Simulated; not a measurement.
Consider vertical energies of changing the electron count of C2H7FSn, SMILES [CH3][SnH2][CH2]F (unnamed code's Python interface).

Script `c2h7fsn_ip.py`:
```python
'''Vertical ionisation energy of C2H7FSn.'''

import dft


def total_energy(molecule, charge=0, unpaired=0):
    calc = molecule.calculation().basis(gaussian='def2-SVP').functional('r2SCAN', dispersion='d4')
    if charge:
        calc = calc.charge(charge)
    if unpaired:
        calc = calc.spin('collinear', total=unpaired)
    report = calc.run(threads=1).report
    if report['published_state_doubts']:
        print('  doubts:', report['published_state_doubts'])
    return report['free_energy_ev']


def main() -> None:
    geometry_ang = [
        ('C', (0.1847, 1.7318, 0.0373)),
        ('Sn', (-0.7997, -0.1271, -0.3062)),
        ('C', (0.5584, -1.6794, 0.175)),
        ('F', (1.0342, -1.5531, 1.5114)),
        ('H', (-0.5751, 2.5802, -0.2461)),
        ('H', (0.4305, 1.878, 1.0903)),
        ('H', (1.0645, 1.8638, -0.6114)),
        ('H', (-2.1763, -0.2459, 0.7036)),
        ('H', (-1.2517, -0.2473, -1.9464)),
        ('H', (1.4926, -1.5901, -0.4311)),
        ('H', (0.1033, -2.6679, 0.0442)),
    ]
    mol = dft.Crystal.molecule()
    for symbol, xyz in geometry_ang:
        mol = mol.atom(symbol, xyz)

    # delta-SCF style differences, no relaxation
    parent = total_energy(mol, 0, 0)
    cation = total_energy(mol, 1, 1)
    print(f'E(N)   = {parent:.5f} eV')
    print(f'E(N-1) = {cation:.5f} eV  (1 unpaired)')
    print(f'vertical ionisation energy {cation - parent:.3f} eV')


if __name__ == '__main__':
    main()
```

What does it cost to change the electron count at this fixed geometry?

At this unrelaxed geometry removing an electron costs 9.73 eV.

The run itself:

Output of `python c2h7fsn_ip.py`:
```text
E(N)   = -10730.98299 eV
E(N-1) = -10721.25537 eV  (1 unpaired)
vertical ionisation energy 9.728 eV
```

What to keep in mind:
- Total energies depend on the basis set; only differences at equal settings carry meaning.
- The geometry is a force-field or estimated start, not a minimum of this method, and the basis set is short of its limit. All parts are taken at fixed geometry, without zero-point energy. At an unrelaxed start these energies can be a whole eV from those at the minimum, and a small affinity can change sign.
- def2 sets replace the cores of elements past krypton by effective core potentials.
- It ran for 23 s on 1 thread of Arm Neoverse V2 (shared host), peak memory 0.27 GiB.
